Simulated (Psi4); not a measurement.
# CBr2ClF (dibromochlorofluoromethane) at wB97M-V/cc-pVDZ

Aim: the energy change on altering one bond length of CBr2ClF (dibromochlorofluoromethane) at wB97M-V/cc-pVDZ, from 2 runs. 

The calculation is run with Psi4 1.11.

3 further runs of the same task are left out: 1 that didn't finish, 2 set aside as unsound or not needed.

## 1. The system as given

CBr2ClF: 5 atoms, total charge 0, spin state singlet. SMILES: `FC(Cl)(Br)Br`. Geometry: relaxed at PBE0-D4/def2-TZVP.

Bond lengths: F1–C2 1.331 Å, C2–Cl3 1.752 Å, C2–Br4 1.936 Å, C2–Br5 1.936 Å. Angles: F1–C2–Cl3 108.8°, F1–C2–Br4 108.2°, F1–C2–Br5 108.2°, Cl3–C2–Br4 110.5°, Cl3–C2–Br5 110.5°, Br4–C2–Br5 110.3°.

## 2. A single-point energy at wB97M-V/cc-pVDZ

Contents of job.dat:

```
memory 1600 MB

molecule m {
  0 1
  F      2.30433204    -1.33905993     0.50380098
  C      0.14116254    -0.12755651     0.07880158
  Cl    -1.78276763    -0.40081091     2.76013398
  Br    -1.47757686    -1.65728981    -2.82419569
  Br     0.90933621     3.38544435    -0.59696448
  units bohr
  symmetry c1
}

set {
  basis                cc-pVDZ
  puream               true
  e_convergence        1e-09
  d_convergence        1e-08
  scf_type             pk
  dft_radial_points    99
  dft_spherical_points 590
}

e_tot = energy('wb97m-v')
```

The run is started by

```sh
$ psi4 -n 1 job.dat job.out
```

job.out:

```text
[...]
  Running in c1 symmetry.
[...]
  Nuclear repulsion =  735.525503516135359
[...]
  Multiplicity = 1
[...]
  Nalpha       = 51
  Nbeta        = 51
[...]
    Number of basis functions: 100
[...]
   @RKS iter   1: -5745.71689115677418   -2.53467e+00   9.24922e-03 ADIIS/DIIS
[...]
   @RKS iter  12: -5746.05060833381322   -2.63753e-11   9.29441e-09 DIIS
[...]
    Orbital Energies [Eh]
    ---------------------
    Doubly Occupied:
       1A   -483.563921     2A   -483.563910     3A   -101.914462
       4A    -62.869905     5A    -62.869894     6A    -56.558435
       7A    -56.558424     8A    -56.554925     9A    -56.554913
      10A    -56.554878    11A    -56.554866    12A    -24.978056
      13A    -10.607538    14A     -9.681621    15A     -8.937395
      16A     -8.937359    17A     -7.386882    18A     -7.376607
      19A     -7.376490    20A     -6.725359    21A     -6.725348
      22A     -6.710763    23A     -6.710752    24A     -6.710615
      25A     -6.710604    26A     -2.801999    27A     -2.801985
      28A     -2.797862    29A     -2.797851    30A     -2.797755
      31A     -2.797742    32A     -2.786352    33A     -2.786351
      34A     -2.786340    35A     -2.786339    36A     -1.422987
[...]
  @RKS Final Energy: -5746.05060833381322
   => Energetics <=
    Nuclear Repulsion Energy =            735.5255035161353590
    One-Electron Energy =               -9455.8710704816548969
    Two-Electron Energy =                3153.3262354070725451
    DFT Exchange-Correlation Energy =    -179.4501148367132544
    Empirical Dispersion Energy =           0.0000000000000000
    VV10 Nonlocal Energy =                  0.4188380613464945
    Total Energy =                      -5746.0506083338141252
[...]
 Multipole Moments:
 ------------------------------------------------------------------------------------
     Multipole            Electronic (a.u.)      Nuclear  (a.u.)        Total (a.u.)
 ------------------------------------------------------------------------------------
 L = 1.  Multiply by 2.5417464519 to convert [e a0] to [Debye]
 Dipole X            :          0.3631254           -0.4832675           -0.1201422
 Dipole Y            :          2.7027808           -2.6227922            0.0799886
 Dipole Z            :         -6.5097489            6.4571139           -0.0526351
 Magnitude           :                                                    0.1536319
[...]
```

Wall time 4.8 min (1 thread of Intel Xeon Platinum 8488C (Sapphire Rapids), shared host); peak memory 1.1 GiB.

## 3. The distorted shape at the same level

Contents of job.dat:

```
memory 1600 mb

molecule mol {
  0 1
  F      4.24682498     0.49662569     3.98740716
  C      2.08365549     1.70812911     3.56240776
  Cl     0.15972532     1.43487472     6.24374015
  Br    -1.47757686    -1.65728981    -2.82419569
  Br     2.85182916     5.22112998     2.88664169
  units au
  symmetry c1
  no_reorient
  no_com
}

set {
  puream               true
  e_convergence        1e-09
  d_convergence        1e-08
  scf_type             pk
  dft_radial_points    99
  dft_spherical_points 590
}

result, w = energy('wb97m-v/cc-pVDZ', return_wfn=True)
```

The run is started by

```sh
$ psi4 -n 1 job.dat job.out
```

job.out:

```text
[...]
  Running in c1 symmetry.
[...]
  Nuclear repulsion =  553.042115650949086
[...]
  Multiplicity = 1
[...]
  Nalpha       = 51
  Nbeta        = 51
[...]
    Number of basis functions: 100
[...]
   @RKS iter   1: -5745.32452536061919   -2.71179e+00   1.01096e-02 ADIIS/DIIS
[...]
   @RKS iter  21: -5745.87946721899789   -9.09495e-13   4.21106e-09 DIIS
[...]
    Orbital Energies [Eh]
    ---------------------
    Doubly Occupied:
       1A   -483.616502     2A   -483.494766     3A   -101.969306
       4A    -62.921948     5A    -62.798714     6A    -56.610635
       7A    -56.607144     8A    -56.606720     9A    -56.487533
      10A    -56.483993    11A    -56.483992    12A    -25.037826
      13A    -10.642906    14A     -9.734924    15A     -8.988913
      16A     -8.862352    17A     -7.440094    18A     -7.430737
      19A     -7.429335    20A     -6.777136    21A     -6.762836
      22A     -6.761217    23A     -6.649629    24A     -6.635957
      25A     -6.635955    26A     -2.853628    27A     -2.849964
      28A     -2.848706    29A     -2.837555    30A     -2.837518
      31A     -2.725729    32A     -2.722246    33A     -2.722244
      34A     -2.711702    35A     -2.711702    36A     -1.470073
[...]
  @RKS Final Energy: -5745.87946721899789
   => Energetics <=
    Nuclear Repulsion Energy =            553.0421156509490856
    One-Electron Energy =               -9090.4331631647473841
    Two-Electron Energy =                2970.3881217382613613
    DFT Exchange-Correlation Energy =    -179.3011738265796851
    Empirical Dispersion Energy =           0.0000000000000000
    VV10 Nonlocal Energy =                  0.4246323831181267
    Total Energy =                      -5745.8794672189978883
[...]
 Multipole Moments:
 ------------------------------------------------------------------------------------
     Multipole            Electronic (a.u.)      Nuclear  (a.u.)        Total (a.u.)
 ------------------------------------------------------------------------------------
 L = 1.  Multiply by 2.5417464519 to convert [e a0] to [Debye]
 Dipole X            :       -100.5661592          101.5375187            0.9713595
 Dipole Y            :       -162.4527073          163.8456821            1.3929747
 Dipole Z            :       -163.5186716          165.5903035            2.0716320
 Magnitude           :                                                    2.6787267
[...]
```

Run time: 2.5 min. Hardware: 1 thread of Intel Xeon Platinum 8488C (Sapphire Rapids), shared host; peak memory 1.1 GiB.

## 4. What came out

Level: wB97M-V/cc-pVDZ.

```
                                                          quantity           value
                                         first shape: total energy  -5746.05061 Eh
                                        first shape: dipole moment          0.39 D
                                          first shape: HOMO energy       -10.54 eV
                                          first shape: LUMO energy         0.37 eV
                                        first shape: HOMO–LUMO gap        10.91 eV
                                     distorted shape: total energy  -5745.87947 Eh
                                    distorted shape: dipole moment          6.81 D
                                      distorted shape: HOMO energy        -8.55 eV
                                      distorted shape: LUMO energy        -4.76 eV
                                    distorted shape: HOMO–LUMO gap         3.79 eV
energy change with the C2–Br4 bond stretched from 1.936 to 4.260 Å        4.657 eV
```

In words: One bond (distorted shape) is far stretched, which a spin-restricted single reference describes badly; a broken-symmetry solution may lie lower. With the C2–Br4 bond stretched from 1.936 to 4.260 Å the energy rises by 4.66 eV (107 kcal/mol). The first shape isn't relaxed at this level, so the change isn't measured from a minimum. A restricted reference can't describe the breaking bond well at this length.
